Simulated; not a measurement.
# NiGe: magnetic order and moments

This session on NiGe sets out to find which magnetic order is lowest, then follow the energy without spin against volume.

Method: DFT r2SCAN, scalar-relativistic, plane waves, PAW.

2 further runs of the same task are left out: 2 set aside as unsound or not needed. Runs told in other sessions of the task aren't counted.

## (1) The structure to begin with

Symmetry: F-43m, No. 216, cubic system. The conventional cell has a = 5.264 Å, b = 5.264 Å, c = 5.264 Å, α = 90.00°, β = 90.00°, γ = 90.00°. Around Ni (site symmetry -43m) lie 4 Ge at 2.28 Å. Ge (site symmetry -43m) is surrounded by 4 Ni at 2.28 Å.

Coordinates:

```cif
data_structure
_symmetry_space_group_name_H-M 'P 1'
_symmetry_Int_Tables_number 1
_cell_length_a 3.7222
_cell_length_b 3.7222
_cell_length_c 3.7222
_cell_angle_alpha 60.000
_cell_angle_beta 60.000
_cell_angle_gamma 60.000
_cell_volume 36.46
loop_
_atom_site_label
_atom_site_type_symbol
_atom_site_fract_x
_atom_site_fract_y
_atom_site_fract_z
_atom_site_occupancy
Ni1 Ni 0.00000 0.00000 0.00000 1
Ge1 Ge 0.25000 0.25000 0.25000 1
```

This cell was relaxed beforehand with the same method: volume 18.23 Å³/atom, gap on the mesh none (metal).

This is a hypothetical structure, made by putting the elements on a prototype's sites.

## (2) Magnetic start: large parallel starting moments

input.yaml reads:

```yaml
crystal:
  lattice:
    - [0.0, 2.6319575751, 2.6319575751]
    - [2.6319575751, 0.0, 2.6319575751]
    - [2.6319575751, 2.6319575751, 0.0]
  atoms:
    - { symbol: Ni, position: [0.0, 0.0, 0.0], spin: 2.5 }
    - { symbol: Ge, position: [0.25, 0.25, 0.25] }
basis:
  ecutwfc: 500
kpoints:
  mp_grid: { grid: [14, 14, 14] }
hamiltonian:
  xc: r2scan
scf:
  occupations: { method: gaussian, width: 0.1 }
  lower_state_search: "off"
output:
  forces: true
  stress: true
  eigenvalues: true
  populations: true
magnetization:
  spin_polarized: true
```

On the command line:

```sh
> dft run input.yaml --threads 1 --pin off --max-ram 2560MiB --backend cpu --events-out ev --progress --plain --runs-dir out
```

What it wrote (excerpt; [...] marks lines left out):

```text
Warning: RAYON_NUM_THREADS=1 ignored (pool sized by the plan → 1); use --threads N
[...]
Pseudopotentials: kind: paw
Pseudopotential: Ni, paw, valence charge 18, recommended cutoff 500 eV (meta_gga), Ni.paw
Pseudopotential: Ge, paw, valence charge 14, recommended cutoff 500 eV (meta_gga), Ge.paw
Functional definition: r2SCAN
[...]
Crystal: 2 atoms, lattice volume = 36.464 Å³
Basis set: ecut = 500 eV, 941 PW (Γ), exchange–correlation on 120×120×120 points (64 copies of the dense FFT grid, shifted against one another)
Bands: 22, of which v1, the nominal top of the filled ones, is band 16 counted from 1 (15 counted from 0)
Symmetry: 24 space group operations
Space group: F-43m (ITA 216), of the structure as read, at distance tolerance 3.3e-5 Å
Magnetic group: BNS 216.74 (UNI 1576), of the structure as read, at distance tolerance 3.3e-5 Å
k-points: 104 of 2744 (time reversal used)
[...]
Starting moments: Σ|m| = 2.5 μB on 1 of 2 sites
[...]
SCF iter   1: F=-10142.010640 eV  HF=-10147.134264 eV  |F-HF|=5.12e0  |Δ(HF+E_count)|=         —  Δρ=2.20e-1 (↑6.96e-2 ↓2.20e-1)  dr2=7.54e0  dr2_τ=7.65e-2  dr2_m=6.85e0  M=0.403 μB ∫|m|=0.583 μB  β_m=0.30  ethr=3.10e-3  ⟨swp⟩=5.5  Hψ=20016  notcnv=0
[...]
spin=Collinear: Kerker preconditioning applied to the charge; magnetization (m = ρ↑ − ρ↓) channel mixes plain (no charge-response kernel on spin).
[...]
spin-set hold released at iteration 7 (site moments contracting): the magnetisation degrees of freedom join the quasi-Newton model from the next iteration; the mixer history was flushed
[...]
SCF iter  24: F=-10147.493776 eV  HF=-10147.493776 eV  |F-HF|=5.58e-10  |Δ(HF+E_count)|=  2.22e-10  Δρ=6.56e-7 (↑1.97e-7 ↓6.56e-7)  dr2=1.25e-10  dr2_τ=3.94e-13  dr2_m=3.18e-11  M=-0.000 μB ∫|m|=0.000 μB  ethr=1.00e-12  ⟨swp⟩=1.0  Hψ=13007  notcnv=0
WARN: the starting moments were not kept: the SCF closed with an absolute magnetisation of 2.3e-5 μB, where they sum to 2.5 μB in size (1 site). That is at most 0.1 of that sum. Measured as dr2_m measures the in/out step, that magnetisation stands 7.3e-10 eV from none, at or under the [...]
this state was not tested for a lower state beside it, because the mixer in use, unlike msr1, does not test its closes by its own steps (another_mixer; see scf.mixing.algorithm and scf.lower_state_search)
SCF converged after 24 iterations
Magnetization: -0.0000 μB (16.0000 up, 16.0000 down)
Absolute magnetization: 0.0000 μB (∫|ρ↑−ρ↓|, with the PAW one-centre terms)
Spin contamination: 0.0000 ħ² per cell (⟨S²⟩ above its minimum at these occupations)
Per-site moments (μB) at R_I (Å): [(-1.4938691972450638e-5, 0.9402286252092894), (2.5403663186207945e-6, 0.9402286252092894)]
Free energy (F): -10147.493776 eV
[...]
E sigma→0 (E₀):  -10147.491264 eV
Entropy (-TS):   -0.005024 eV (-2.512 meV/atom)
Fermi energy:    9.837955 eV
[...]
--- Forces (eV/Å), atoms counted from 1 ---
  atom   1  Ni    -0.00000000     0.00000000    -0.00000000
  atom   2  Ge    -0.00000000     0.00000000     0.00000000
[...]
--- Stress (GPa, compression-positive) ---
       -0.000658      -0.000000       0.000000
       -0.000000      -0.000658      -0.000000
        0.000000      -0.000000      -0.000658
  P = ⅓ Tr σ = -0.0007 GPa (-0.007 kbar)
--- Band table (eV; the first three rows and the last of 208) ---
[... band rows left out ...]
[...]
--- Löwdin populations: 2 sites ---
  site symbol       q [e]    m [muB]
     0     Ni     17.5759    -0.0000
     1     Ge     14.2764     0.0000
  spilling = 0.004614 (of n_electrons = 32.000000)
```

Wall time 1.8 min (1 thread of Arm Neoverse V1, shared host); peak memory 0.59 GiB.

Result: -5073.7456 eV/atom at zero smearing, pressure 0.00 GPa and no gap on the mesh. The moments have vanished. The log warns that the starting moments were lost; that the state wasn't tested for a lower one.

## (3) Start: antiferromagnetic, doubled cell, propagation vector (0, 0, 1/2)

input.yaml reads:

```yaml
crystal:
  lattice:
    - [0.0, 2.6319575751, 2.6319575751]
    - [2.6319575751, 0.0, 2.6319575751]
    - [5.2639151501, 5.2639151501, 0.0]
  atoms:
    - { symbol: Ni, position: [0.0, 0.0, 1.0], spin: 1.0 }
    - { symbol: Ge, position: [0.25, 0.25, 0.125] }
    - { symbol: Ni, position: [0.0, 0.0, 0.5], spin: -1.0 }
    - { symbol: Ge, position: [0.25, 0.25, 0.625] }
basis:
  ecutwfc: 500
kpoints:
  mp_grid: { grid: [14, 14, 7] }
hamiltonian:
  xc: r2scan
scf:
  occupations: { method: gaussian, width: 0.1 }
  lower_state_search: "off"
output:
  forces: true
  stress: true
  eigenvalues: true
  populations: true
magnetization:
  spin_polarized: true
```

On the command line:

```sh
> dft run input.yaml --threads 1 --pin off --max-ram 2560MiB --backend cpu --events-out ev --progress --plain --runs-dir out
```

What it wrote (excerpt; [...] marks lines left out):

```text
Warning: RAYON_NUM_THREADS=1 ignored (pool sized by the plan → 1); use --threads N
[...]
[... 4 set-up lines as earlier in the session ...]
[...]
Crystal: 4 atoms, lattice volume = 72.928 Å³
Basis set: ecut = 500 eV, 1853 PW (Γ), exchange–correlation on 120×120×240 points (64 copies of the dense FFT grid, shifted against one another)
Bands: 40, of which v1, the nominal top of the filled ones, is band 32 counted from 1 (31 counted from 0)
Symmetry: 6 space group operations
Space group: R3m (ITA 160), of the structure as read, at distance tolerance 4.2e-5 Å
Magnetic group: BNS 160.68 (UNI 1298), of the structure as read, at distance tolerance 4.2e-5 Å
k-points: 144 of 1372 (time reversal used)
[...]
Starting moments: Σ|m| = 2 μB on 2 of 4 sites
[...]
WARN: the starting moments were not kept: the SCF closed with an absolute magnetisation of 9.5e-6 μB, where they sum to 2 μB in size (2 sites). That is at most 0.1 of that sum. Measured as dr2_m measures the in/out step, that magnetisation stands 1.5e-11 eV from none, at or under the [...]
Per-site moments (μB) at R_I (Å): [(9.050645798243459e-7, 0.9402286251914277), (-6.962630751114584e-9, 0.9402286251914277), (-9.050645798243461e-7, 0.9402286251914277), (6.9626307511148085e-9, 0.9402286251914277)]
Free energy (F): -20294.987552 eV
[...]
E sigma→0 (E₀):  -20294.982528 eV
Entropy (-TS):   -0.010047 eV (-2.512 meV/atom)
Fermi energy:    9.837967 eV
[...]
--- Forces (eV/Å), atoms counted from 1 ---
  atom   1  Ni    -0.00000001    -0.00000001     0.00000001
  atom   2  Ge     0.00000003     0.00000003    -0.00000003
  atom   3  Ni    -0.00000001    -0.00000001     0.00000001
  atom   4  Ge     0.00000003     0.00000003    -0.00000003
[...]
--- Stress (GPa, compression-positive) ---
       -0.000794       0.000001      -0.000001
        0.000001      -0.000794      -0.000001
       -0.000001      -0.000001      -0.000794
  P = ⅓ Tr σ = -0.0008 GPa (-0.008 kbar)
--- Band table (eV; the first three rows and the last of 288) ---
[...]
--- Löwdin populations: 4 sites ---
  site symbol       q [e]    m [muB]
     0     Ni     17.5759     0.0000
     1     Ge     14.2764    -0.0000
     2     Ni     17.5759    -0.0000
     3     Ge     14.2764     0.0000
  spilling = 0.004614 (of n_electrons = 64.000000)
```

It took 3.7 min on 1 thread of Arm Neoverse V1, shared host; peak memory 0.94 GiB.

This run gives -5073.7456 eV/atom at zero smearing, pressure 0.00 GPa and no gap on the mesh. The moments have vanished. The log warns that the starting moments were lost; that the state wasn't tested for a lower one.

## (4) Which state is lowest

All runs keep the base geometry. A propagation vector, in units of the reciprocal vectors, doubles the cell. Energies are extrapolated to zero smearing. Site moments are spin moments in atom-centred spheres that scale with the neighbour distance.

```tsv
start	ends	energy above the lowest (meV/atom)	site moments (μB)	gap on the mesh (eV)	pressure (GPa)	CPU time
no spin	non-magnetic (imposed)	0.00	none	metal	0.0	70 s
large parallel starting moments	non-magnetic	0.00	none over 0.05	metal	0.0	1.8 min
antiferromagnetic, doubled cell, propagation vector (0, 0, 1/2)	non-magnetic	0.00	none over 0.05	metal	0.0	3.7 min
```

## (5) V/V0 = 1.06, start: no spin polarisation

input.yaml reads:

```yaml
crystal:
  lattice:
    - [0.0, 2.6835776916, 2.6835776916]
    - [2.6835776916, 0.0, 2.6835776916]
    - [2.6835776916, 2.6835776916, 0.0]
  atoms:
    - { symbol: Ni, position: [0.0, 0.0, 0.0] }
    - { symbol: Ge, position: [0.25, 0.25, 0.25] }
basis:
  ecutwfc: 500
kpoints:
  mp_grid: { grid: [14, 14, 14] }
hamiltonian:
  xc: r2scan
scf:
  occupations: { method: gaussian, width: 0.1 }
  lower_state_search: "off"
output:
  forces: true
  stress: true
  eigenvalues: true
  write_density: true
  write_potential: true
  elf: true
  volumetric_format: npy
```

On the command line:

```sh
> dft run input.yaml --threads 1 --pin off --max-ram 2560MiB --backend cpu --events-out ev --progress --plain --runs-dir out
```

What it wrote (excerpt; [...] marks lines left out):

```text
Warning: RAYON_NUM_THREADS=1 ignored (pool sized by the plan → 1); use --threads N
[...]
[... 4 set-up lines as earlier in the session ...]
[...]
Crystal: 2 atoms, lattice volume = 38.652 Å³
Basis set: ecut = 500 eV, 941 PW (Γ), exchange–correlation on 120×120×120 points (64 copies of the dense FFT grid, shifted against one another)
Bands: 20, of which v1, the nominal top of the filled ones, is band 16 counted from 1 (15 counted from 0)
[... 1 set-up line as earlier in the session ...]
Space group: F-43m (ITA 216), of the structure as read, at distance tolerance 3.4e-5 Å
k-points: 104 of 2744 (time reversal used)
[...]
SCF iter   8: F=-10147.458919 eV  HF=-10147.458919 eV  |F-HF|=5.54e-9  |Δ(HF+E_count)|=   5.63e-9  Δρ=8.00e-6  dr2=1.23e-8  dr2_τ=9.54e-11  ethr=3.13e-10  ⟨swp⟩=10.1  Hψ=15588  notcnv=0
[...]
SCF converged after 8 iterations
Free energy (F): -10147.458919 eV
[...]
E sigma→0 (E₀):  -10147.456377 eV
Entropy (-TS):   -0.005083 eV (-2.542 meV/atom)
Fermi energy:    9.011807 eV
[...]
--- Forces (eV/Å), atoms counted from 1 ---
  atom   1  Ni    -0.00000000     0.00000000    -0.00000000
  atom   2  Ge    -0.00000000     0.00000000     0.00000000
[...]
--- Stress (GPa, compression-positive) ---
       -4.837351       0.000000       0.000000
       -0.000000      -4.837351      -0.000000
        0.000000      -0.000000      -4.837351
  P = ⅓ Tr σ = -4.8374 GPa (-48.374 kbar)
--- Band table (eV; the first three rows and the last of 104) ---
  k-point 0: bands = ["-97.7192", "-56.6567", "-56.6567", "-56.6567", "-15.8124", "-15.8124", "-15.8124", "-15.7859", "-15.7859", "-1.7819", "6.2670", "6.2670", "6.2670", "7.2539", "7.2539", "14.0569", "14.0569", "14.0569", "16.2830", "17.0896"]
[...]
```

It took 24 s on 1 thread of Arm Neoverse V1, shared host; peak memory 0.51 GiB.

The maps below are laid out on this run's own conventional cell (a, b, c = 5.367, 5.367, 5.367 Å).

Density in a lattice plane of the grid's cell (edges 5.37 and 5.37 Å, at 0.000 of the third edge), which holds Ni.

Values in e/Å³, 12 rows by 12 columns:
```
12.64  3.48  0.42  0.15  0.08  0.05  0.04  0.05  0.08  0.15  0.42  3.48
 0.69  0.42  0.24  0.16  0.11  0.08  0.07  0.08  0.11  0.16  0.23  0.42
 0.15  0.15  0.16  0.17  0.16  0.15  0.13  0.16  0.16  0.17  0.16  0.15
 0.07  0.08  0.11  0.16  0.24  0.42  0.69  0.42  0.24  0.16  0.11  0.08
 0.04  0.05  0.08  0.15  0.42  3.48 12.63  3.48  0.42  0.16  0.08  0.05
 0.03  0.04  0.07  0.15  0.69 12.64 60.84 12.63  0.69  0.13  0.07  0.04
 0.04  0.05  0.08  0.15  0.42  3.48 12.64  3.48  0.42  0.15  0.08  0.05
 0.07  0.08  0.11  0.16  0.23  0.42  0.69  0.42  0.24  0.16  0.11  0.08
 0.13  0.16  0.16  0.17  0.16  0.15  0.15  0.15  0.16  0.17  0.16  0.15
 0.69  0.42  0.24  0.16  0.11  0.08  0.07  0.08  0.11  0.16  0.24  0.42
12.63  3.48  0.42  0.16  0.08  0.05  0.04  0.05  0.08  0.15  0.42  3.48
60.84 12.63  0.69  0.13  0.07  0.04  0.03  0.04  0.07  0.15  0.69 12.64
```
Columns run along the first of these edges and rows up along the second, over one cell in 12 and 12 even steps from the bottom left corner. Atoms in the plane (fractional): Ni at (0.00, 0.00), Ni at (0.50, 0.50).

ELF in the same plane.

Values, 12 rows by 12 columns:
```
0.42 0.28 0.20 0.28 0.20 0.08 0.05 0.08 0.20 0.28 0.20 0.28
0.20 0.20 0.33 0.42 0.34 0.20 0.14 0.20 0.33 0.42 0.33 0.20
0.21 0.28 0.42 0.46 0.42 0.28 0.21 0.29 0.42 0.46 0.42 0.28
0.14 0.20 0.33 0.42 0.33 0.20 0.21 0.20 0.33 0.42 0.33 0.20
0.05 0.08 0.20 0.28 0.20 0.28 0.42 0.28 0.20 0.29 0.20 0.08
0.02 0.05 0.14 0.21 0.20 0.42 0.73 0.42 0.21 0.21 0.14 0.05
0.05 0.08 0.20 0.28 0.20 0.28 0.42 0.28 0.20 0.28 0.20 0.08
0.14 0.20 0.33 0.42 0.33 0.20 0.20 0.20 0.33 0.42 0.34 0.20
0.21 0.29 0.42 0.46 0.42 0.28 0.21 0.28 0.42 0.46 0.42 0.28
0.21 0.20 0.33 0.42 0.33 0.20 0.14 0.20 0.33 0.42 0.33 0.20
0.42 0.28 0.20 0.29 0.20 0.08 0.05 0.08 0.20 0.28 0.20 0.28
0.73 0.42 0.21 0.21 0.14 0.05 0.02 0.05 0.14 0.21 0.20 0.42
```
Columns run along the first of these edges and rows up along the second, over one cell in 12 and 12 even steps from the bottom left corner. Atoms in the plane (fractional): Ni at (0.00, 0.00), Ni at (0.50, 0.50).

Both are smooth fields of the valence electrons: close to the nuclei they are not physical.

The highest ELF values outside the cores: 0.52 beside Ge, off the lines to its neighbours, 1.1 Å from Ge.

Read-out: -5073.7282 eV/atom at zero smearing, pressure -4.84 GPa and no gap on the mesh.

(Part 1 of 2 ends here.)
